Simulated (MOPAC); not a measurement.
# CH4BrFHfO (SMILES [CH3][Hf]([OH])([F])[Br]): PM6, part 2 of 2

MOPAC 23.2.5. The steps go on from the part before.

### Step 3. The doublet cation: the energy at PM6

File input.mop:

```
DISP 1SCF CHARGE=1 PM6 AUX(PRECISION=6) T=10M THREADS=1
CH4BrFHfO

C     -0.750451 +1    -0.348404 +1     1.051319 +1
Hf     0.115502 +1     0.053931 +1    -0.814596 +1
O      1.859900 +1     0.535191 +1    -0.490808 +1
F      0.246368 +1    -1.676279 +1    -1.517725 +1
Br    -1.142648 +1     1.454927 +1    -2.245257 +1
H     -1.854816 +1    -0.764371 +1     0.943814 +1
H     -0.182466 +1    -1.173668 +1     1.677075 +1
H     -0.843586 +1     0.553055 +1     1.793004 +1
H      2.812867 +1     0.775548 +1    -0.315080 +1
```

On the command line:

```bash
$ mopac input.mop
```

input.out:

```text
MOPAC v23.2.5
PM6 CALCULATION RESULTS

 *  PM6        - The PM6 Hamiltonian to be used
 *
 *
 *
 *                 CHARGE ON SYSTEM = +1
 *
 *
 *
 *  1SCF       - DO 1 SCF AND THEN STOP
 *  THREADS=1  - MULTI-THREADING NOT USED
 *  AUX        - OUTPUT AUXILIARY INFORMATION
 *  DISP       - PRINT DISPERSION AND HYDROGEN BOND ENERGIES
DISP 1SCF CHARGE=1 PM6 AUX(PRECISION=6) T=10M THREADS=1
 CH4BrFHfO

   ATOM   CHEMICAL          X               Y               Z
  NUMBER   SYMBOL      (ANGSTROMS)     (ANGSTROMS)     (ANGSTROMS)

     1       C         -0.75045100  *  -0.34840400  *   1.05131900  *
     2      Hf          0.11550200  *   0.05393100  *  -0.81459600  *
     3       O          1.85990000  *   0.53519100  *  -0.49080800  *
     4       F          0.24636800  *  -1.67627900  *  -1.51772500  *
     5      Br         -1.14264800  *   1.45492700  *  -2.24525700  *
     6       H         -1.85481600  *  -0.76437100  *   0.94381400  *
     7       H         -0.18246600  *  -1.17366800  *   1.67707500  *
     8       H         -0.84358600  *   0.55305500  *   1.79300400  *
     9       H          2.81286700  *   0.77554800  *  -0.31508000  *

          CARTESIAN COORDINATES

    NO.       ATOM           X           Y           Z

     1         C         -0.7505     -0.3484      1.0513
     2        Hf          0.1155      0.0539     -0.8146
     3         O          1.8599      0.5352     -0.4908
     4         F          0.2464     -1.6763     -1.5177
     5        Br         -1.1426      1.4549     -2.2453
     6         H         -1.8548     -0.7644      0.9438
     7         H         -0.1825     -1.1737      1.6771
     8         H         -0.8436      0.5531      1.7930
     9         H          2.8129      0.7755     -0.3151

           Empirical Formula: C H4 O Hf F Br  =     9 atoms

      MOLECULAR POINT GROUP   :   C1

          UHF CALCULATION, NO. OF ALPHA ELECTRONS =   16
                           NO. OF BETA  ELECTRONS =   15

 -------------------------------------------------------------------------------
 DISP 1SCF CHARGE=1 PM6 AUX(PRECISION=6) T=10M THREADS=1
 CH4BrFHfO

     1SCF WAS SPECIFIED, SO BFGS WAS NOT USED
     SCF FIELD WAS ACHIEVED

                              PM6 CALCULATION

          FINAL HEAT OF FORMATION =        -25.72895 KCAL/MOL =    -107.64992 KJ/MOL

          TOTAL ENERGY            =     -28410.73665 KCAL/MOL = ELECTRONIC ENERGY + CORE-CORE REPULSION
          ENERGY OF ATOMS         =      28385.00770 KCAL/MOL
                              SUM =        -25.72895 KCAL/MOL
          DISPERSION ENERGY       =          0.00000 KCAL/MOL
                              SUM =        -25.72895 KCAL/MOL = FINAL HEAT OF FORMATION

          TOTAL ENERGY            =      -1232.00615 EV
          ELECTRONIC ENERGY       =      -3091.49718 EV
          CORE-CORE REPULSION     =       1859.49103 EV
          COSMO AREA              =        140.21 SQUARE ANGSTROMS
          COSMO VOLUME            =        131.94 CUBIC ANGSTROMS

          IONIZATION POTENTIAL    =         15.161070 EV
          ALPHA SOMO LUMO (EV)    =        -15.298 -6.130
          BETA  SOMO LUMO (EV)    =        -15.161 -9.030
          NO. OF ALPHA ELECTRONS  =         16
          NO. OF BETA  ELECTRONS  =         15
          MOLECULAR WEIGHT        =        309.4344         POINT GROUP:  C1

          MOLECULAR DIMENSIONS (Angstroms)

            Atom       Atom       Distance
            H     9    H     6     5.07380
            H     7   Br     5     4.73584
            H     8    F     4     3.82886

          SCF CALCULATIONS        =          1

          WALL-CLOCK TIME         =      0.031 SECONDS
          COMPUTATION TIME        =      0.030 SECONDS

   ATOM   CHEMICAL          X               Y               Z
  NUMBER   SYMBOL      (ANGSTROMS)     (ANGSTROMS)     (ANGSTROMS)

     1       C         -0.75045100  *  -0.34840400  *   1.05131900  *
     2      Hf          0.11550200  *   0.05393100  *  -0.81459600  *
     3       O          1.85990000  *   0.53519100  *  -0.49080800  *
     4       F          0.24636800  *  -1.67627900  *  -1.51772500  *
     5      Br         -1.14264800  *   1.45492700  *  -2.24525700  *
     6       H         -1.85481600  *  -0.76437100  *   0.94381400  *
     7       H         -0.18246600  *  -1.17366800  *   1.67707500  *
     8       H         -0.84358600  *   0.55305500  *   1.79300400  *
     9       H          2.81286700  *   0.77554800  *  -0.31508000  *

                             CARTESIAN COORDINATES

   1    C       -0.750451000    -0.348404000     1.051319000
   2   Hf        0.115502000     0.053931000    -0.814596000
   3    O        1.859900000     0.535191000    -0.490808000
   4    F        0.246368000    -1.676279000    -1.517725000
   5   Br       -1.142648000     1.454927000    -2.245257000
   6    H       -1.854816000    -0.764371000     0.943814000
   7    H       -0.182466000    -1.173668000     1.677075000
   8    H       -0.843586000     0.553055000     1.793004000
   9    H        2.812867000     0.775548000    -0.315080000

           Empirical Formula: C H4 O Hf F Br  =     9 atoms

      MOLECULAR POINT GROUP   :   C1

          ALPHA EIGENVALUES
 -44.34456 -34.75866 -33.17118 -30.11373 -22.66869 -20.24059 -20.13636 -19.47268
 -18.77338 -18.31928 -18.21016 -17.35481 -17.17603 -16.03132 -15.56710 -15.29833
  -6.13044  -5.02503  -4.65666  -4.06079  -3.59413  -2.80990  -0.93480  -0.88191
  -0.54547   0.20719   9.23582   9.65737  10.86822 106.52149 106.57614 106.66077
 106.85260 106.97182

           BETA EIGENVALUES
 -44.33950 -34.67539 -32.60047 -29.39132 -22.63838 -19.93120 -19.84321 -19.45318
 -18.71288 -18.16234 -18.01509 -17.18477 -15.61235 -15.38094 -15.16107  -9.03047
  -5.35450  -5.00009  -4.59283  -3.82367  -3.37003  -2.80772  -0.68558  -0.64479
  -0.42212   0.21554   9.29617   9.67375  11.06982 106.80002 106.80180 107.18530
 107.43408 107.48409

              NET ATOMIC CHARGES AND DIPOLE CONTRIBUTIONS

  ATOM NO.   TYPE          CHARGE      No. of ELECS.   s-Pop       p-Pop       d-Pop
    1          C          -0.138554        4.1386     1.07796     3.06059
    2         Hf           0.165958        3.8340     0.74115     0.75960     2.33329
    3          O          -0.286074        6.2861     1.57081     4.71527
    4          F          -0.157833        7.1578     1.92078     5.23706
    5         Br           0.282520        6.7175     1.88235     4.83193     0.00320
    6          H           0.250386        0.7496     0.74961
    7          H           0.252055        0.7479     0.74794
    8          H           0.244121        0.7559     0.75588
    9          H           0.387421        0.6126     0.61258
 DIPOLE           X         Y         Z       TOTAL
 POINT-CHG.    -1.204     1.018     7.462     7.627
 HYBRID         0.042    -0.618     0.400     0.738
 SUM           -1.162     0.400     7.862     7.957

          ATOMIC ORBITAL ELECTRON POPULATIONS

     Atom    s        px        py        pz      x^2-y^2     xz        z^2       yz        xy
    1  C   1.07796   1.05456   1.12307   0.88296
    2 Hf   0.74115   0.25927   0.20467   0.29566   0.46579   0.47203   0.47446   0.44534   0.47567
    3  O   1.57081   1.40036   1.68194   1.63297
    4  F   1.92078   1.84447   1.61629   1.77630
    5 Br   1.88235   1.51143   1.64035   1.68015   0.00068   0.00054   0.00089   0.00058   0.00052
    6  H   0.74961
    7  H   0.74794
    8  H   0.75588
    9  H   0.61258

                    (SZ)    =    0.500000
                    (S**2)  =    0.766143

          ATOMIC ORBITAL SPIN POPULATIONS

    Atom   Total    s     px     py     pz   x^2-y^2  xz     z^2    yz     xy
         Atomic
    1  C  0.7985  0.028  0.163  0.056  0.551
    2 Hf -0.0151 -0.036 -0.002 -0.000  0.011  0.000  0.029  0.001 -0.017 -0.000
    3  O  0.0054 -0.000  0.000  0.000  0.005
    4  F  0.0012  0.000  0.000  0.002 -0.001
    5 Br  0.1989  0.007  0.128  0.057  0.008 -0.000 -0.000 -0.000  0.000 -0.000
    6  H  0.0074  0.007
    7  H -0.0025 -0.003
    8  H  0.0082  0.008
    9  H -0.0020 -0.002

 *                    *
 * JOB ENDED NORMALLY *
 *                    *

 TOTAL JOB TIME:             0.03 SECONDS

 == MOPAC DONE ==
```

It took 0.06 s on 1 thread of Arm Neoverse V2, shared host.

### Step 4. What came out

The summary covers parts 1 to 2.

At PM6:

| quantity | value |
| --- | --- |
| run 2, PM6: heat of formation | -244.1 kcal/mol |
| run 2, PM6: lowest harmonic wavenumber | 89 cm⁻¹ |
| run 2, PM6: highest harmonic wavenumber | 2610 cm⁻¹ |
| run 2, PM6: zero-point energy | 117.8 kJ/mol |
| doublet cation: total energy | -45.27539 Eh |
| doublet cation: HOMO energy (over α and β) | -15.16 eV |
| doublet cation: LUMO energy (over α and β) | -9.03 eV |
| doublet cation: heat of formation | -25.7 kcal/mol |
| doublet cation: ⟨S²⟩ | 0.766 |
| vertical ionisation energy (to the doublet cation) | 9.470 eV |

**Reading.** The vertical ionisation energy comes to 9.47 eV (914 kJ/mol). All 21 modes (run 2, PM6) are real, so the shape is a minimum at this level.
